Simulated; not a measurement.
# SiBTeH₃: an energy map over two coordinates

A grid of calculations on BH3SiTe, SMILES [SiH2]=B[TeH], to see where the energy is lowest and how it rises around there.

The runs use an electronic-structure code; RKS PBE0-D4/def2-TZVP.

**1. Where the work starts**

SMILES `[SiH2]=B[TeH]`, 6 atoms, charge 0, spin multiplicity 1.

Atoms are counted from 1 here; the program's logs count them from 0.

Bond lengths: Si1–B2 1.850 Å, Si1–H4 1.500 Å, Si1–H5 1.500 Å, B2–Te3 2.064 Å, Te3–H6 1.702 Å. Angles: B2–Si1–H4 120.2°, B2–Si1–H5 120.2°, H4–Si1–H5 114.2°, Si1–B2–Te3 158.3°, B2–Te3–H6 98.0°.

As a file:

```csv
atom,x (Å),y (Å),z (Å)
Si1,-0.41801,-0.96965,-1.00272
B2,0.20469,0.18719,0.29945
Te3,1.41668,0.90287,1.80849
H4,-1.62955,-1.81488,-0.74384
H5,-0.17400,-0.67441,-2.45275
H6,0.60020,2.36888,2.09135
```

This geometry comes from a loose relaxation at PBE in a small basis, which is not shown.

**2. Geometry optimisation**

input.yaml reads:

```yaml
crystal:
  periodic: [false, false, false]
  atoms:
    - { symbol: Si, position_ang: [-0.418006, -0.969649, -1.002722] }
    - { symbol: B, position_ang: [0.204688, 0.187191, 0.299448] }
    - { symbol: Te, position_ang: [1.416682, 0.902868, 1.808495] }
    - { symbol: H, position_ang: [-1.629549, -1.814875, -0.74384] }
    - { symbol: H, position_ang: [-0.174002, -0.674414, -2.452751] }
    - { symbol: H, position_ang: [0.600196, 2.36888, 2.09135] }
basis:
  gaussian: { orbitals: def2-TZVP }
hamiltonian:
  xc: pbe0
  dispersion: d4
output:
  forces: true
relax:
  f_tol: 0.003
  max_steps: 120
```

On the command line:

```sh
dft run input.yaml --threads 1 --pin off --max-ram 2560MiB --backend cpu --events-out ev --progress --plain --runs-dir out
```

Log, shortened:

```text
Warning: RAYON_NUM_THREADS=1 ignored (pool sized by the plan → 1); use --threads N
[...]
Functional definition: PBE0
[...]
1007 factors; their error is unknown
[...]
mean field -15890.05967487 eV, -583.9489223823 hartree, gradient 5.4e-5 eV, S^2 0.000000; 0 other end points of the search recorded, 0 dependent functions left out
[...]
reference -15890.05970605 eV, -583.9489235280 hartree; 23, 23 occupied and 113, 113 virtual orbitals, 1007 factors
relax step   1: F+E_penalty+E_count = -15890.19371256 eV  Δ(F+E_penalty+E_count) = +0.000e0 eV  max|allowed force component| = 4.028e-1 eV/Å  Δτ_max = 0.0000 Å  (29 SCF iters, accepted)
[...]
relax step   3: F+E_penalty+E_count = -15890.21607636 eV  Δ(F+E_penalty+E_count) = -5.184e-3 eV  max|allowed force component| = 8.172e-2 eV/Å  Δτ_max = 0.0235 Å  (34 SCF iters, accepted)
[...]
relax step   5: F+E_penalty+E_count = -15890.21962868 eV  Δ(F+E_penalty+E_count) = +1.491e-4 eV  max|allowed force component| = 5.682e-2 eV/Å  Δτ_max = 0.0268 Å  (33 SCF iters, rejected (line search))
[...]
relax step   7: F+E_penalty+E_count = -15890.21984990 eV  Δ(F+E_penalty+E_count) = +4.641e-5 eV  max|allowed force component| = 1.964e-2 eV/Å  Δτ_max = 0.0077 Å  (35 SCF iters, rejected (line search))
[...]
relax step   8: F+E_penalty+E_count = -15890.21992135 eV  Δ(F+E_penalty+E_count) = -2.505e-5 eV  max|allowed force component| = 6.846e-3 eV/Å  Δτ_max = 0.0030 Å  (35 SCF iters, accepted)
[...]
relax step   9: F+E_penalty+E_count = -15890.21992842 eV  Δ(F+E_penalty+E_count) = -7.061e-6 eV  max|allowed force component| = 1.249e-3 eV/Å  Δτ_max = 0.0020 Å  (36 SCF iters, accepted)
1007 factors; their error is unknown
[...]
mean field -15890.08536428 eV, -583.9498664506 hartree, gradient 9.3e-6 eV, S^2 0.000000; 1 other end points of the search recorded, 0 dependent functions left out
[...]
reference -15890.08539530 eV, -583.9498675904 hartree; 23, 23 occupied and 113, 113 virtual orbitals, 1007 factors
Total energy: -15890.21995943 eV, -583.9548127312 hartree
Atom 0 at    -0.466256    -0.904419    -1.000384 Å, force    -0.000049     0.000127     0.000356 eV/Å
Atom 1 at     0.266380     0.127468     0.312131 Å, force    -0.000058    -0.000456    -0.000961 eV/Å
Atom 2 at     1.412247     0.910587     1.809982 Å, force     0.000436    -0.001115    -0.000241 eV/Å
Atom 3 at    -1.611146    -1.800126    -0.728368 Å, force     0.000453     0.000339    -0.000301 eV/Å
Atom 4 at    -0.163590    -0.665912    -2.428175 Å, force    -0.000210    -0.000144     0.000733 eV/Å
Atom 5 at     0.562375     2.332403     2.034794 Å, force    -0.000572     0.001249     0.000415 eV/Å
Dipole moment:     0.099837     0.094883     0.148258 e Å
```

Run time: 49 s. Hardware: 1 thread of Arm Neoverse V2, shared host; peak memory 0.26 GiB.

The steps of the relaxation:

```csv
step,energy from step 1 (eV),largest force component (eV/Å)
1,0.0000,0.4028
2,-0.0172,0.2674
3,-0.0224,0.0817
4,-0.0261,0.0396
5,-0.0259,0.0568
6,-0.0262,0.0198
7,-0.0261,0.0196
8,-0.0262,0.0068
9,-0.0262,0.0012
```

Bonds that changed most:

```csv
bond,before (Å),after (Å),change (Å)
Te3–H6,1.702,1.672,-0.030
Si1–B2,1.850,1.823,-0.027
B2–Te3,2.064,2.042,-0.022
Si1–H5,1.500,1.479,-0.021
Si1–H4,1.500,1.479,-0.021
```

**3. Plan of the scan**

First coordinate, umbrella angle at Si1 (between each of its bonds and their common axis; 90 is planar): 11 values from 66.0 to 114.0 °. Second coordinate, change of the bonds Si1–B2, Si1–H4, Si1–H5, all alike: 11 values from −0.175 to 0.271 Å.

Nothing else is relaxed (all other coordinates rigid). Energies count from the relaxed molecule at the same level. Points are written as (first, second).

Below, 3 of the grid's runs; all are launched alike.

**4. Grid point (94.8°, 0.003 Å)**

input.yaml reads:

```yaml
crystal:
  periodic: [false, false, false]
  atoms:
    - { symbol: Si, position_ang: [-0.466256, -0.904419, -1.000384] }
    - { symbol: B, position_ang: [0.248974, 0.147041, 0.310367] }
    - { symbol: Te, position_ang: [1.37743, 0.95357, 1.809013] }
    - { symbol: H, position_ang: [-1.62666, -1.785535, -0.730128] }
    - { symbol: H, position_ang: [-0.177759, -0.650266, -2.431515] }
    - { symbol: H, position_ang: [0.512396, 2.368855, 2.016555] }
basis:
  gaussian: { orbitals: def2-TZVP }
hamiltonian:
  xc: pbe0
  dispersion: d4
output:
  forces: true
```

On the command line:

```sh
dft run input.yaml --threads 1 --pin off --max-ram 2560MiB --backend cpu --events-out ev --progress --plain --runs-dir out
```

Log, shortened:

```text
Warning: RAYON_NUM_THREADS=1 ignored (pool sized by the plan → 1); use --threads N
[...]
[... 1 set-up line as earlier in the session ...]
[...]
1007 factors; their error is unknown
[...]
mean field -15890.08477223 eV, -583.9498446932 hartree, gradient 1.6e-5 eV, S^2 0.000000; 0 other end points of the search recorded, 0 dependent functions left out
[...]
reference -15890.08480320 eV, -583.9498458311 hartree; 23, 23 occupied and 113, 113 virtual orbitals, 1007 factors
Total energy: -15890.21930185 eV, -583.9547885654 hartree
Atom 0 at    -0.466256    -0.904419    -1.000384 Å, force    -0.026081     0.026184    -0.004411 eV/Å
Atom 1 at     0.248974     0.147041     0.310367 Å, force    -0.039238    -0.021192    -0.048158 eV/Å
Atom 2 at     1.377430     0.953570     1.809013 Å, force     0.019933    -0.007048     0.012396 eV/Å
Atom 3 at    -1.626660    -1.785535    -0.730128 Å, force     0.048778     0.021507    -0.005139 eV/Å
Atom 4 at    -0.177759    -0.650266    -2.431515 Å, force     0.000941    -0.015936     0.051275 eV/Å
Atom 5 at     0.512396     2.368855     2.016555 Å, force    -0.004333    -0.003514    -0.005962 eV/Å
Dipole moment:     0.100402     0.100237     0.152312 e Å
```

Wall time 4.2 s (1 thread of Arm Neoverse V2, shared host); peak memory 0.25 GiB.

Energy on the map's scale: 0.06 kJ/mol.

**5. Point (114.0°, 0.048 Å)**

input.yaml reads:

```yaml
crystal:
  periodic: [false, false, false]
  atoms:
    - { symbol: Si, position_ang: [-0.466256, -0.904419, -1.000384] }
    - { symbol: B, position_ang: [-0.214709, 0.531927, 0.172311] }
    - { symbol: Te, position_ang: [0.447729, 1.830395, 1.602346] }
    - { symbol: H, position_ang: [-1.905326, -1.370633, -0.792883] }
    - { symbol: H, position_ang: [-0.536695, -0.298258, -2.400013] }
    - { symbol: H, position_ang: [-0.716018, 3.01332, 1.400439] }
basis:
  gaussian: { orbitals: def2-TZVP }
hamiltonian:
  xc: pbe0
  dispersion: d4
output:
  forces: true
```

On the command line:

```sh
dft run input.yaml --threads 1 --pin off --max-ram 2560MiB --backend cpu --events-out ev --progress --plain --runs-dir out
```

Log, shortened:

```text
Warning: RAYON_NUM_THREADS=1 ignored (pool sized by the plan → 1); use --threads N
[...]
[... 1 set-up line as earlier in the session ...]
[...]
1007 factors; their error is unknown
[...]
mean field -15889.81573490 eV, -583.9399577538 hartree, gradient 1.6e-5 eV, S^2 0.000000; 0 other end points of the search recorded, 0 dependent functions left out
[...]
reference -15889.81576482 eV, -583.9399588531 hartree; 23, 23 occupied and 113, 113 virtual orbitals, 1007 factors
Total energy: -15889.95090345 eV, -583.9449251063 hartree
Atom 0 at    -0.466256    -0.904419    -1.000384 Å, force    -0.965257     0.422514    -0.539745 eV/Å
Atom 1 at    -0.214709     0.531927     0.172311 Å, force    -0.407075    -0.176079    -0.464692 eV/Å
Atom 2 at     0.447729     1.830395     1.602346 Å, force     0.377212     0.271558     0.502402 eV/Å
Atom 3 at    -1.905326    -1.370633    -0.792883 Å, force     0.587581    -0.100896     0.207346 eV/Å
Atom 4 at    -0.536695    -0.298258    -2.400013 Å, force     0.410462    -0.239542     0.415514 eV/Å
Atom 5 at    -0.716018     3.013320     1.400439 Å, force    -0.002922    -0.177556    -0.120825 eV/Å
Dipole moment:     0.114521     0.363926     0.340274 e Å
```

It took 4.7 s on 1 thread of Arm Neoverse V2, shared host; peak memory 0.25 GiB.

That is 26 kJ/mol from the zero.

**6. The run at (85.2°, −0.041 Å)**

input.yaml reads:

```yaml
crystal:
  periodic: [false, false, false]
  atoms:
    - { symbol: Si, position_ang: [-0.466256, -0.904419, -1.000384] }
    - { symbol: B, position_ang: [0.434741, -0.094986, 0.307071] }
    - { symbol: Te, position_ang: [1.751893, 0.428045, 1.777239] }
    - { symbol: H, position_ang: [-1.428431, -1.934195, -0.715334] }
    - { symbol: H, position_ang: [-0.022549, -0.832636, -2.366204] }
    - { symbol: H, position_ang: [1.074854, 1.90142, 2.183648] }
basis:
  gaussian: { orbitals: def2-TZVP }
hamiltonian:
  xc: pbe0
  dispersion: d4
output:
  forces: true
```

On the command line:

```sh
dft run input.yaml --threads 1 --pin off --max-ram 2560MiB --backend cpu --events-out ev --progress --plain --runs-dir out
```

Log, shortened:

```text
Warning: RAYON_NUM_THREADS=1 ignored (pool sized by the plan → 1); use --threads N
[...]
[... 1 set-up line as earlier in the session ...]
[...]
1007 factors; their error is unknown
[...]
mean field -15889.97905552 eV, -583.9459596758 hartree, gradient 1.9e-5 eV, S^2 0.000000; 0 other end points of the search recorded, 0 dependent functions left out
[...]
reference -15889.97908594 eV, -583.9459607935 hartree; 23, 23 occupied and 113, 113 virtual orbitals, 1007 factors
Total energy: -15890.11492417 eV, -583.9509527565 hartree
Atom 0 at    -0.466256    -0.904419    -1.000384 Å, force    -0.051926    -0.175769    -0.161236 eV/Å
Atom 1 at     0.434741    -0.094986     0.307071 Å, force     0.688609     0.355107     0.822772 eV/Å
Atom 2 at     1.751893     0.428045     1.777239 Å, force    -0.165570     0.121475    -0.059766 eV/Å
Atom 3 at    -1.428431    -1.934195    -0.715334 Å, force    -0.678911    -0.493073     0.162892 eV/Å
Atom 4 at    -0.022549    -0.832636    -2.366204 Å, force     0.160863     0.164920    -0.822906 eV/Å
Atom 5 at     1.074854     1.901420     2.183648 Å, force     0.046935     0.027341     0.058243 eV/Å
Dipole moment:     0.112384     0.068318     0.141219 e Å
```

Wall time 4.7 s (1 thread of Arm Neoverse V2, shared host); peak memory 0.25 GiB.

Energy on the map's scale: 10 kJ/mol.

**7. Energy over the grid**

121 points were computed. Energies in kJ/mol, from the relaxed molecule at the same level:

| change of the bonds Si1–B2, Si1–H4, Si1–H5, all alike (Å) ↓, umbrella angle at Si1 (between each of its bonds and their common axis; 90 is planar) (°) → | 66.0 | 70.8 | 75.6 | 80.4 | 85.2 | 90.0 | 94.8 | 99.6 | 104.4 | 109.2 | 114.0 |
| --- | --- | --- | --- | --- | --- | --- | --- | --- | --- | --- | --- |
| 0.271 | 156 | 158 | 160 | 161 | 160 | 158 | 153 | 147 | 142 | 137 | 135 |
| 0.226 | 124 | 123 | 123 | 122 | 120 | 117 | 113 | 109 | 105 | 103 | 103 |
| 0.182 | 95 | 92 | 90 | 87 | 84 | 81 | 78 | 75 | 73 | 73 | 75 |
| 0.137 | 71 | 66 | 61 | 56 | 53 | 49 | 47 | 45 | 45 | 48 | 52 |
| 0.092 | 53 | 45 | 38 | 33 | 28 | 24 | 22 | 22 | 24 | 28 | 35 |
| 0.048 | 43 | 33 | 24 | 17 | 12 | 8 | 6 | 7 | 11 | 17 | 26 |
| 0.003 | 43 | 31 | 20 | 11 | 5 | 1 | 0 | 2 | 7 | 15 | 26 |
| −0.041 | 54 | 40 | 27 | 17 | 10 | 6 | 6 | 9 | 15 | 25 | 38 |
| −0.086 | 80 | 64 | 50 | 38 | 30 | 26 | 26 | 30 | 38 | 50 | 65 |
| −0.131 | 123 | 105 | 89 | 77 | 68 | 64 | 64 | 69 | 78 | 92 | 109 |
| −0.175 | 186 | 166 | 149 | 135 | 126 | 121 | 122 | 128 | 138 | 154 | 172 |

On the same grid, largest force on an atom (eV/Å):

| change of the bonds Si1–B2, Si1–H4, Si1–H5, all alike (Å) ↓, umbrella angle at Si1 (between each of its bonds and their common axis; 90 is planar) (°) → | 66.0 | 70.8 | 75.6 | 80.4 | 85.2 | 90.0 | 94.8 | 99.6 | 104.4 | 109.2 | 114.0 |
| --- | --- | --- | --- | --- | --- | --- | --- | --- | --- | --- | --- |
| 0.271 | 3.4 | 3.6 | 3.8 | 4.0 | 4.0 | 4.0 | 4.0 | 3.8 | 3.7 | 3.5 | 3.3 |
| 0.226 | 3.1 | 3.3 | 3.5 | 3.6 | 3.7 | 3.7 | 3.6 | 3.5 | 3.3 | 3.2 | 3.0 |
| 0.182 | 2.7 | 2.9 | 3.0 | 3.2 | 3.2 | 3.3 | 3.2 | 3.1 | 2.9 | 2.7 | 2.6 |
| 0.137 | 2.2 | 2.3 | 2.5 | 2.6 | 2.7 | 2.7 | 2.6 | 2.5 | 2.3 | 2.2 | 2.1 |
| 0.092 | 1.6 | 1.7 | 1.8 | 1.9 | 2.0 | 2.0 | 1.9 | 1.8 | 1.7 | 1.5 | 1.7 |
| 0.048 | 1.1 | 1.0 | 1.0 | 1.1 | 1.2 | 1.2 | 1.1 | 1.0 | 0.9 | 1.0 | 1.2 |
| 0.003 | 0.8 | 0.6 | 0.5 | 0.4 | 0.3 | 0.1 | 0.1 | 0.2 | 0.5 | 0.7 | 0.8 |
| −0.041 | 1.7 | 1.5 | 1.4 | 1.2 | 1.1 | 1.1 | 1.2 | 1.3 | 1.4 | 1.6 | 1.7 |
| −0.086 | 3.1 | 3.0 | 2.8 | 2.7 | 2.6 | 2.6 | 2.6 | 2.8 | 2.9 | 3.1 | 3.2 |
| −0.131 | 4.9 | 4.7 | 4.6 | 4.5 | 4.4 | 4.4 | 4.4 | 4.5 | 4.7 | 4.8 | 4.9 |
| −0.175 | 6.9 | 6.8 | 6.7 | 6.5 | 6.5 | 6.5 | 6.5 | 6.6 | 6.7 | 6.9 | 7.0 |

**8. Results**

| quantity | value |
| --- | --- |
| lowest point | (94.8°, 0.003 Å), 0.06 kJ/mol |
| highest computed point | (66.0°, −0.175 Å), 186 kJ/mol above the lowest |
| largest force on an atom (eV/Å) | 0.1 at (94.8°, 0.003 Å) to 7.0 at (114.0°, −0.175 Å); 0.1 at the lowest point |
| time for the whole task | 10 min on 1 thread, shared host |

In words: The lowest computed point is at (94.8°, 0.003 Å), 0.06 kJ/mol from the relaxed molecule at the same level. The grid is coarse, so the true minimum lies between grid points and may sit elsewhere than the lowest one. It is the only kind of minimum in the scanned range. The highest computed point, (66.0°, −0.175 Å), lies 186 kJ/mol above the lowest. Round the minimum the two coordinates are nearly uncoupled.
